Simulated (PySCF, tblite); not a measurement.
# C4H8O3: Lewis adducts, NMR shifts

Aim: compute the Lewis adducts, NMR shifts of C4H8O3 (`COC(=O)[C@H](C)O`).

Computed with tblite 0.8.0 and PySCF 2.14.0 and routines of our own; the level stands in each step. Atoms count from 0.

## 1. The starting structure

15 atoms, charge 0, multiplicity 1; geometry from: start built from the parent or by distance geometry.

## 2. Relaxing the molecule with GFN2-xTB

Job settings and geometry (Å):

```
{"job": {"kind": "relax", "xc": "GFN2-xTB", "basis": "xTB"}, "charge": 0, "multiplicity": 1}
C      2.405800    -0.521800    -0.460300
O      1.027300    -0.656500    -0.040900
C      0.392300     0.503900     0.147200
O      0.856100     1.641200    -0.043400
C     -1.060100     0.283800     0.650200
C     -1.835800    -0.672300    -0.264200
O     -1.784600     1.522900     0.674500
H      2.437300     0.001200    -1.418900
H      2.983900     0.022900     0.290600
H      2.810900    -1.516700    -0.566000
H     -1.008800    -0.100600     1.655700
H     -2.870100    -0.774800     0.083800
H     -1.871100    -0.294900    -1.268600
H     -1.361700    -1.667300    -0.279400
H     -1.130100     2.245000     0.795700
```

Command:

```console
$ OMP_NUM_THREADS=1 python redox_run.py task.json out
```

One launch serves the whole session: the jobs run in the order shown.

Standard output:

```text
step      E/eV     max force
  0    -675.86695    2.949
  1    -675.94369    3.036
  2    -675.99093    0.514
  3    -675.99799    0.254
  4    -676.00518    0.192
  5    -676.00975    0.238
  6    -676.01482    0.181
  7    -676.01733    0.146
  8    -676.01937    0.135
  9    -676.02164    0.158
 10    -676.02477    0.203
 11    -676.02805    0.195
 12    -676.03078    0.131
 13    -676.03288    0.110
 14    -676.03464    0.136
 15    -676.03635    0.177
 16    -676.03812    0.175
 17    -676.03978    0.119
 18    -676.04112    0.095
 19    -676.04222    0.073
 20    -676.04326    0.115
 21    -676.04431    0.155
 22    -676.04562    0.119
 23    -676.04693    0.102
 24    -676.04750    0.060
 25    -676.04800    0.070
 26    -676.04873    0.068
 27    -676.04942    0.063
 28    -676.04999    0.065
 29    -676.05042    0.056
 30    -676.05088    0.051
 31    -676.05140    0.065
 32    -676.05196    0.078
 33    -676.05247    0.060
 34    -676.05291    0.046
 35    -676.05325    0.049
 36    -676.05387    0.064
 37    -676.05455    0.075
 38    -676.05530    0.066
 39    -676.05601    0.057
 40    -676.05670    0.067
 41    -676.05728    0.059
 42    -676.05771    0.056
 43    -676.05797    0.122
 44    -676.05843    0.055
 45    -676.05900    0.057
 46    -676.05970    0.072
 47    -676.06017    0.051
 48    -676.06058    0.041
 49    -676.06100    0.054
 50    -676.06128    0.066
 51    -676.06149    0.065
 52    -676.06174    0.050
 53    -676.06204    0.050
 54    -676.06237    0.044
 55    -676.06263    0.033
 56    -676.06280    0.031
 57    -676.06291    0.035
 58    -676.06300    0.032
 59    -676.06309    0.037
 60    -676.06317    0.027
 61    -676.06324    0.025
 62    -676.06333    0.032
 63    -676.06342    0.033
 64    -676.06351    0.031
 65    -676.06362    0.024
 66    -676.06374    0.029
 67    -676.06384    0.021
 68    -676.06388    0.022
 69    -676.06391    0.011
 70    -676.06393    0.013
 71    -676.06395    0.011
 72    -676.06397    0.011
```

Along the way: (not every step is listed)

```
step  energy from step 0 (eV)  largest force (eV/Å)
   0                   0.0000                2.9491
   1                  -0.0767                3.0360
   2                  -0.1240                0.5140
   3                  -0.1310                0.2539
   4                  -0.1382                0.1919
   5                  -0.1428                0.2375
   6                  -0.1479                0.1809
   7                  -0.1504                0.1460
   8                  -0.1524                0.1355
  13                  -0.1659                0.1102
  18                  -0.1742                0.0945
  23                  -0.1800                0.1023
  28                  -0.1830                0.0649
  33                  -0.1855                0.0598
  38                  -0.1884                0.0661
  43                  -0.1910                0.1217
  48                  -0.1936                0.0409
  53                  -0.1951                0.0503
  58                  -0.1961                0.0323
  63                  -0.1965                0.0330
  67                  -0.1969                0.0214
  68                  -0.1969                0.0222
  69                  -0.1970                0.0114
  70                  -0.1970                0.0130
  71                  -0.1970                0.0110
  72                  -0.1970                0.0107
```

Close pairs (by a distance rule), those that changed most:

```
  bond  before (Å)  after (Å)  change (Å)
 C2–O3       1.243      1.206      -0.037
 C4–O6       1.436      1.400      -0.035
 C2–C4       1.553      1.522      -0.030
 C0–O1       1.447      1.424      -0.023
C4–H10       1.078      1.096      +0.018
C5–H13       1.102      1.086      -0.016
C5–H12       1.074      1.088      +0.014
O6–H14       0.982      0.970      -0.012
```

The end geometry stands in the next job.

## 3. Vibrational analysis with GFN2-xTB

Job settings and geometry (Å):

```
{"job": {"kind": "ir", "xc": "GFN2-xTB", "basis": "xTB"}, "charge": 0, "multiplicity": 1}
C      2.402111    -0.508628    -0.402609
O      1.100361    -0.622196     0.163684
C      0.357597     0.478458     0.160974
O      0.708810     1.546329    -0.274939
C     -1.036814     0.246325     0.726123
C     -1.826229    -0.598694    -0.286010
O     -1.652276     1.478726     0.976374
H      2.350792     0.000910    -1.366314
H      3.052173     0.060755     0.263909
H      2.773210    -1.523145    -0.520862
H     -0.962392    -0.294046     1.676744
H     -2.841959    -0.727610     0.076090
H     -1.861762    -0.092051    -1.248202
H     -1.355201    -1.569995    -0.405224
H     -1.217249     2.140841     0.416439
```

Standard output:

```text
mode    cm-1     km/mol
  1      16.3      0.18
  2      55.2      2.72
  3     133.0      3.35
  4     185.4      0.58
  5     208.9      1.08
  6     273.6      2.79
  7     297.6     91.19
  8     353.1     62.95
  9     384.6     44.29
 10     480.0      0.54
 11     658.5     17.31
 12     712.0     25.75
 13     860.6     20.22
 14     948.2      5.42
 15    1008.0      8.75
 16    1035.0     26.90
 17    1077.9      7.33
 18    1119.0      7.24
 19    1134.2    139.80
 20    1146.1     43.34
 21    1176.2    120.27
 22    1213.2    216.21
 23    1271.9      1.71
 24    1344.0     58.47
 25    1382.6      7.00
 26    1387.6      6.28
 27    1439.9      8.80
 28    1459.4      5.49
 29    1473.5      4.48
 30    1487.3      7.20
 31    1765.9    415.30
 32    2927.6     23.08
 33    2984.5     12.26
 34    2994.4     12.85
 35    3035.3     21.21
 36    3046.5      7.07
 37    3052.2     15.35
 38    3057.2     16.90
 39    3425.5     52.10
ZPE 311.101  H(298)-E 336.608  G(298)-E 224.044 kJ/mol  S 377.54 J/(mol K)
```

Which atoms move in the most intense modes:

| cm⁻¹ | km/mol | atoms |
| --- | --- | --- |
| 298 | 91.2 | O3 36 %, H14 35 % |
| 353 | 63.0 | H14 56 %, O3 18 % |
| 1134 | 139.8 | H10 35 %, O6 23 %, C4 22 % |
| 1176 | 120.3 | O1 24 %, H10 21 %, C2 16 %, C4 14 % |
| 1213 | 216.2 | C2 29 %, H14 23 %, C4 19 %, O1 12 % |
| 1344 | 58.5 | H14 40 %, H10 27 %, C4 16 % |
| 1766 | 415.3 | C2 63 %, O3 35 % |
| 3426 | 52.1 | H14 94 % |

## 4. Geometry optimisation at PBE0-D3(BJ)/ma-def2-SVP

The job, as its differences from that of step 3:

```diff
@@ -1,2 +1,2 @@
-{"job": {"kind": "ir", "xc": "GFN2-xTB", "basis": "xTB"}, "charge": 0, "multiplicity": 1}
+{"job": {"xc": "PBE0", "basis": "ma-def2-SVP", "d3": "d3bj", "grid": 1, "kind": "geom"}, "charge": 0, "multiplicity": 1}
 C      2.402111    -0.508628    -0.402609
```

Standard output:

```text
step   0  E = -382.23704052  max force = 0.010992
step   1  E = -382.23834657  max force = 0.003734
step   2  E = -382.23844701  max force = 0.000950
step   3  E = -382.23845504  max force = 0.001517
step   4  E = -382.23846795  max force = 0.000368
optimisation converged
```

It took 50 s on 1 thread of Arm Neoverse V1, shared host; peak memory 0.64 GiB.

Along the way:

| step | energy from step 0 (eV) | largest force component (eV/Å) |
| --- | --- | --- |
| 0 | 0.0000 | 0.5652 |
| 1 | -0.0355 | 0.1920 |
| 2 | -0.0383 | 0.0489 |
| 3 | -0.0385 | 0.0780 |
| 4 | -0.0388 | 0.0189 |

Distances of close pairs at the start and the end, largest changes first:

```
  bond  before (Å)  after (Å)  change (Å)
 C4–C5       1.537      1.522      -0.015
C4–H10       1.096      1.109      +0.013
C5–H13       1.086      1.099      +0.013
C5–H11       1.086      1.099      +0.013
C5–H12       1.088      1.100      +0.012
 C0–H9       1.087      1.095      +0.009
 C0–H7       1.091      1.099      +0.008
 C0–H8       1.091      1.099      +0.008
```

The final coordinates are the input of the step that follows.

```
                         at the end point                value
  point group (found at 0.08 Å tolerance)                   C1
rotational constants (GHz, main isotopes)  4.871, 1.897, 1.471
                        dipole moment (D)                 3.17
```

## 5. Harmonic vibrations (C₄H₈O₃): PBE0-D3(BJ)/ma-def2-SVP

Job settings and geometry (Å):

```
{"job": {"xc": "PBE0", "basis": "ma-def2-SVP", "d3": "d3bj", "grid": 2, "kind": "hessian"}, "charge": 0, "multiplicity": 1}
C      2.390769    -0.487132    -0.436134
O      1.041387    -0.631410    -0.013104
C      0.356143     0.484601     0.189932
O      0.806740     1.595434     0.038016
C     -1.066779     0.234682     0.654431
C     -1.850578    -0.620344    -0.330724
O     -1.699083     1.459349     0.872156
H      2.437649     0.019083    -1.410924
H      2.965016     0.097968     0.296231
H      2.794473    -1.502459    -0.514974
H     -0.980059    -0.316632     1.612838
H     -2.878444    -0.740385     0.038628
H     -1.895474    -0.132515    -1.315849
H     -1.394011    -1.613865    -0.440521
H     -1.047575     2.151704     0.682691
```

Standard output:

```text
coarse grid: 12568 points
cycle   1  E = -381.9907557531  dE =  1.009e+00  |g| = 9.600e-01  |ddm| = 4.358e+00
cycle   2  E = -381.6279834979  dE =  3.628e-01  |g| = 1.693e+00  |ddm| = 3.250e+00
cycle   3  E = -382.1540613861  dE = -5.261e-01  |g| = 2.591e-01  |ddm| = 2.316e+00
cycle   4  E = -382.1661275456  dE = -1.207e-02  |g| = 9.016e-02  |ddm| = 3.966e-01
cycle   5  E = -382.1675390765  dE = -1.412e-03  |g| = 1.872e-02  |ddm| = 8.739e-02
cycle   6  E = -382.1676172828  dE = -7.821e-05  |g| = 4.927e-03  |ddm| = 2.619e-02
cycle   7  E = -382.1676228305  dE = -5.548e-06  |g| = 8.670e-04  |ddm| = 6.845e-03
final grid: 121432 points
cycle   8  E = -382.2384532242  dE = -2.039e-05  |g| = 1.365e-02  |ddm| = 6.198e-02
cycle   9  E = -382.2384044280  dE =  4.880e-05  |g| = 2.113e-02  |ddm| = 3.278e-02
cycle  10  E = -382.2384887307  dE = -8.430e-05  |g| = 2.428e-03  |ddm| = 2.146e-02
cycle  11  E = -382.2384898545  dE = -1.124e-06  |g| = 3.988e-04  |ddm| = 2.670e-03
cycle  12  E = -382.2384898820  dE = -2.753e-08  |g| = 1.396e-04  |ddm| = 5.181e-04
cycle  13  E = -382.2384898863  dE = -4.242e-09  |g| = 2.089e-05  |ddm| = 1.988e-04
cycle  14  E = -382.2384898864  dE = -9.027e-11  |g| = 8.083e-06  |ddm| = 4.235e-05
converged SCF energy = -382.2384898864

mode    cm-1
  1      46.8
  2     122.2
  3     141.0
  4     203.4
  5     238.6
  6     297.0
  7     349.9
  8     383.8
  9     421.2
 10     499.2
 11     655.3
 12     774.3
 13     873.1
 14     954.5
 15    1040.4
 16    1070.7
 17    1125.8
 18    1172.6
 19    1198.5
 20    1208.5
 21    1256.5
 22    1314.4
 23    1346.0
 24    1389.2
 25    1421.0
 26    1457.6
 27    1460.3
 28    1466.8
 29    1472.8
 30    1489.0
 31    1844.4
 32    3014.8
 33    3069.2
 34    3074.7
 35    3171.5
 36    3175.9
 37    3183.5
 38    3212.6
 39    3770.5
ZPE 325.189  H(298)-E 349.306  G(298)-E 240.459 kJ/mol  S 365.08 J/(mol K)
```

Wall time 10 min (1 thread of Arm Neoverse V1, shared host); peak memory 2.4 GiB.

Zero-point energy 325.19 kJ/mol (xTB gave 311.10).

## 6. Single point (C4H8O3): wB97X-D3(BJ)/ma-def2-SVP

Geometry: PBE0-D3(BJ)/ma-def2-SVP.

The job, as its differences from that of step 5:

```diff
@@ -1,2 +1,2 @@
-{"job": {"xc": "PBE0", "basis": "ma-def2-SVP", "d3": "d3bj", "grid": 2, "kind": "hessian"}, "charge": 0, "multiplicity": 1}
+{"job": {"kind": "sp", "xc": "wB97X", "basis": "ma-def2-SVP", "d3": "d3bj", "grid": 2}, "charge": 0, "multiplicity": 1}
 C      2.390769    -0.487132    -0.436134
```

Standard output:

```text
coarse grid: 12568 points
cycle   1  E = -382.4949976961  dE =  1.245e+00  |g| = 1.011e+00  |ddm| = 4.245e+00
cycle   2  E = -382.4287972571  dE =  6.620e-02  |g| = 1.240e+00  |ddm| = 2.497e+00
cycle   3  E = -382.6974849088  dE = -2.687e-01  |g| = 1.259e-01  |ddm| = 1.412e+00
cycle   4  E = -382.6998140031  dE = -2.329e-03  |g| = 6.815e-02  |ddm| = 1.928e-01
cycle   5  E = -382.7006773179  dE = -8.633e-04  |g| = 9.810e-03  |ddm| = 7.708e-02
cycle   6  E = -382.7007051662  dE = -2.785e-05  |g| = 3.057e-03  |ddm| = 2.091e-02
cycle   7  E = -382.7007085067  dE = -3.341e-06  |g| = 9.560e-04  |ddm| = 8.283e-03
final grid: 121432 points
cycle   8  E = -382.7764519260  dE = -3.032e-05  |g| = 8.294e-03  |ddm| = 4.364e-02
cycle   9  E = -382.7764506545  dE =  1.271e-06  |g| = 9.058e-03  |ddm| = 1.406e-02
cycle  10  E = -382.7764647096  dE = -1.406e-05  |g| = 5.476e-04  |ddm| = 7.554e-03
cycle  11  E = -382.7764647593  dE = -4.969e-08  |g| = 3.309e-04  |ddm| = 9.468e-04
cycle  12  E = -382.7764647805  dE = -2.115e-08  |g| = 9.592e-05  |ddm| = 5.639e-04
cycle  13  E = -382.7764647827  dE = -2.194e-09  |g| = 1.625e-05  |ddm| = 1.338e-04
converged SCF energy = -382.7764647827
```

Wall time 8.1 s (1 thread of Arm Neoverse V1, shared host); peak memory 0.88 GiB.

## 7. Geometry optimisation with GFN2-xTB

This step treats C4H9O3−, `CO[C@H]([O-])[C@H](C)O`.

Job settings and geometry (Å):

```
{"job": {"kind": "relax", "xc": "GFN2-xTB", "basis": "xTB"}, "charge": -1, "multiplicity": 1}
C      2.407000    -0.493200    -0.441400
O      1.030700    -0.622800    -0.036100
C      0.373600     0.477000     0.193100
O      0.804200     1.610100     0.017400
C     -1.070000     0.230800     0.665800
C     -1.861600    -0.622100    -0.339500
O     -1.698700     1.465200     0.861100
H      2.449100     0.028100    -1.405900
H      2.974000     0.091100     0.295000
H      2.785100    -1.505100    -0.509700
H     -0.987000    -0.320600     1.606000
H     -2.886900    -0.747100     0.038500
H     -1.906600    -0.130200    -1.299300
H     -1.386600    -1.615800    -0.449400
H     -1.055000     2.168600     0.683200
H      0.144500     0.541400    -0.870900
```

Standard output:

```text
step      E/eV     max force
  0    -690.73261   13.364
  1    -693.47965    5.065
  2    -694.12714    2.794
  3    -694.59961    2.042
  4    -694.69663    1.161
  5    -694.81392    0.753
  6    -694.84102    0.475
  7    -694.87536    0.588
  8    -694.90346    0.604
  9    -694.92698    0.492
 10    -694.94270    0.310
 11    -694.95800    0.476
 12    -694.97292    0.470
 13    -694.98691    0.439
 14    -694.99556    0.213
 15    -695.00063    0.162
 16    -695.00537    0.247
 17    -695.00978    0.296
 18    -695.01285    0.194
 19    -695.01456    0.100
 20    -695.01577    0.099
 21    -695.01703    0.151
 22    -695.01828    0.140
 23    -695.01939    0.082
 24    -695.02050    0.102
 25    -695.02189    0.145
 26    -695.02371    0.194
 27    -695.02593    0.169
 28    -695.02844    0.127
 29    -695.03140    0.150
 30    -695.03530    0.218
 31    -695.04032    0.281
 32    -695.04585    0.227
 33    -695.05151    0.192
 34    -695.05738    0.185
 35    -695.06423    0.308
 36    -695.07237    0.348
 37    -695.08009    0.248
 38    -695.06953    0.544
 39    -695.08680    0.169
 40    -695.08891    0.156
 41    -695.09502    0.256
 42    -695.09798    0.147
 43    -695.10246    0.124
 44    -695.10525    0.145
 45    -695.10790    0.137
 46    -695.10962    0.117
 47    -695.11137    0.121
 48    -695.11266    0.091
 49    -695.11367    0.076
 50    -695.11518    0.077
 51    -695.11586    0.057
 52    -695.11661    0.060
 53    -695.11711    0.049
 54    -695.11777    0.062
 55    -695.11859    0.071
 56    -695.11947    0.069
 57    -695.12015    0.066
 58    -695.12043    0.063
 59    -695.12075    0.059
 60    -695.12101    0.040
 61    -695.12158    0.033
 62    -695.12201    0.051
 63    -695.12245    0.055
 64    -695.12286    0.051
 65    -695.12334    0.047
 66    -695.12390    0.044
 67    -695.12443    0.046
 68    -695.12480    0.054
 69    -695.12505    0.043
 70    -695.12535    0.042
 71    -695.12568    0.038
 72    -695.12594    0.038
 73    -695.12613    0.034
 74    -695.12628    0.033
 75    -695.12645    0.026
 76    -695.12665    0.034
 77    -695.12685    0.038
 78    -695.12704    0.040
 79    -695.12725    0.047
 80    -695.12750    0.042
 81    -695.12774    0.046
 82    -695.12790    0.040
 83    -695.12800    0.028
 84    -695.12807    0.020
 85    -695.12813    0.019
 86    -695.12817    0.017
 87    -695.12820    0.012
 88    -695.12822    0.012
 89    -695.12825    0.012
 90    -695.12826    0.009
```

Relaxation path: (not every step is listed)

```
step  energy from step 0 (eV)  largest force (eV/Å)
   0                   0.0000               13.3641
   1                  -2.7470                5.0649
   2                  -3.3945                2.7943
   3                  -3.8670                2.0425
   4                  -3.9640                1.1613
   5                  -4.0813                0.7526
   6                  -4.1084                0.4746
   7                  -4.1427                0.5882
   8                  -4.1708                0.6038
  15                  -4.2680                0.1618
  22                  -4.2857                0.1402
  29                  -4.2988                0.1501
  36                  -4.3398                0.3481
  43                  -4.3698                0.1236
  50                  -4.3826                0.0771
  57                  -4.3875                0.0656
  64                  -4.3902                0.0506
  71                  -4.3931                0.0381
  78                  -4.3944                0.0398
  85                  -4.3955                0.0187
  86                  -4.3956                0.0168
  87                  -4.3956                0.0117
  88                  -4.3956                0.0121
  89                  -4.3956                0.0122
  90                  -4.3956                0.0086
```

Close pairs (by a distance rule), those that changed most:

| bond | before (Å) | after (Å) | change (Å) |
| --- | --- | --- | --- |
| O1–C2 | 1.301 | 1.485 | +0.183 |
| C2–O3 | 1.225 | 1.298 | +0.073 |
| O6–H14 | 0.970 | 1.043 | +0.073 |
| C0–O1 | 1.441 | 1.390 | -0.050 |
| C2–C4 | 1.539 | 1.584 | +0.045 |
| C2–H15 | 1.090 | 1.133 | +0.042 |
| C5–H13 | 1.107 | 1.089 | -0.018 |
| C0–H9 | 1.082 | 1.094 | +0.011 |

The end geometry stands in the next job.

## 8. Infrared spectrum with GFN2-xTB

Job settings and geometry (Å):

```
{"job": {"kind": "ir", "xc": "GFN2-xTB", "basis": "xTB"}, "charge": -1, "multiplicity": 1}
C      2.538225    -0.346463    -0.238945
O      1.258626    -0.640075     0.219063
C      0.274602     0.361914    -0.262053
O      0.619794     1.599889    -0.080278
C     -1.043286     0.028667     0.551454
C     -2.187725    -0.400228    -0.367964
O     -1.344715     1.195327     1.245019
H      2.668563    -0.650389    -1.293962
H      2.718923     0.733376    -0.163797
H      3.257300    -0.889153     0.381410
H     -0.813140    -0.788622     1.254030
H     -3.089325    -0.591307     0.215178
H     -2.397257     0.394748    -1.081211
H     -1.911248    -1.303670    -0.909209
H     -0.553988     1.773476     0.887037
H      0.120499     0.078009    -1.347796
```

Standard output:

```text
mode    cm-1     km/mol
  1      46.3      4.44
  2      87.6      7.56
  3     159.8      2.53
  4     196.9      0.98
  5     228.9      3.28
  6     293.3      1.09
  7     344.6      5.91
  8     444.6    183.16
  9     478.5     29.05
 10     573.7     17.41
 11     686.1     10.27
 12     800.6    118.23
 13     862.5     72.78
 14     931.1    140.75
 15     947.1     64.29
 16    1045.3      9.82
 17    1064.0    111.28
 18    1101.5     47.18
 19    1137.9     32.99
 20    1147.3      7.88
 21    1162.4     41.18
 22    1203.8     96.52
 23    1240.8    333.58
 24    1288.9     61.35
 25    1327.4     41.33
 26    1345.5     40.47
 27    1374.7      3.41
 28    1382.3     21.16
 29    1470.7    281.50
 30    1479.2     95.34
 31    1494.3      7.12
 32    1500.6      2.70
 33    1506.5      0.50
 34    2227.4    815.61
 35    2453.0    329.94
 36    2783.0    153.67
 37    2834.4    125.40
 38    2895.3     38.70
 39    2933.7    114.08
 40    2981.4     96.01
 41    3003.6     70.57
 42    3018.1     51.49
ZPE 331.872  H(298)-E 355.943  G(298)-E 247.050 kJ/mol  S 365.23 J/(mol K)
```

Which atoms move in the most intense modes:

```csv
cm⁻¹,km/mol,atoms
445,183.2,"O6 34 %, O3 34 %, H14 11 %"
931,140.8,H14 56 %
1241,333.6,"C2 29 %, O3 24 %, H15 14 %, C4 11 %"
1471,281.5,"H14 39 %, H9 18 %, H7 12 %"
2227,815.6,H14 90 %
2453,329.9,H15 92 %
2783,153.7,H7 91 %
2834,125.4,H10 93 %
```

## 9. Relaxing the molecule at PBE0-D3(BJ)/ma-def2-SVP

This step treats C4H9O3−, `CO[C@H]([O-])[C@H](C)O`.

The job, as its differences from that of step 8:

```diff
@@ -1,2 +1,2 @@
-{"job": {"kind": "ir", "xc": "GFN2-xTB", "basis": "xTB"}, "charge": -1, "multiplicity": 1}
+{"job": {"xc": "PBE0", "basis": "ma-def2-SVP", "d3": "d3bj", "grid": 1, "kind": "geom"}, "charge": -1, "multiplicity": 1}
 C      2.538225    -0.346463    -0.238945
```

Standard output:

```text
step   0  E = -382.84683290  max force = 0.014774
step   1  E = -382.84835735  max force = 0.004462
step   2  E = -382.84852381  max force = 0.002283
step   3  E = -382.84857349  max force = 0.000599
step   4  E = -382.84858836  max force = 0.000404
optimisation converged
```

Run time: 54 s. Hardware: 1 thread of Arm Neoverse V1, shared host; peak memory 0.68 GiB.

The steps of the relaxation:

```csv
step,energy from step 0 (eV),largest force component (eV/Å)
0,0.0000,0.7597
1,-0.0415,0.2294
2,-0.0460,0.1174
3,-0.0474,0.0308
4,-0.0478,0.0208
```

Distances of close pairs at the start and the end, largest changes first:

```csv
bond,before (Å),after (Å),change (Å)
O6–H14,1.043,1.018,-0.025
C5–H13,1.089,1.104,+0.015
C5–H12,1.088,1.103,+0.014
C5–H11,1.091,1.103,+0.012
C2–O3,1.298,1.308,+0.010
C0–H9,1.094,1.104,+0.010
C0–H7,1.106,1.115,+0.010
C0–H8,1.097,1.106,+0.009
```

The end geometry stands in the next job.

| at the end point | value |
| --- | --- |
| point group (found at 0.08 Å tolerance) | C1 |
| rotational constants (GHz, main isotopes) | 4.832, 1.704, 1.520 |

[end of part 1 of 3]
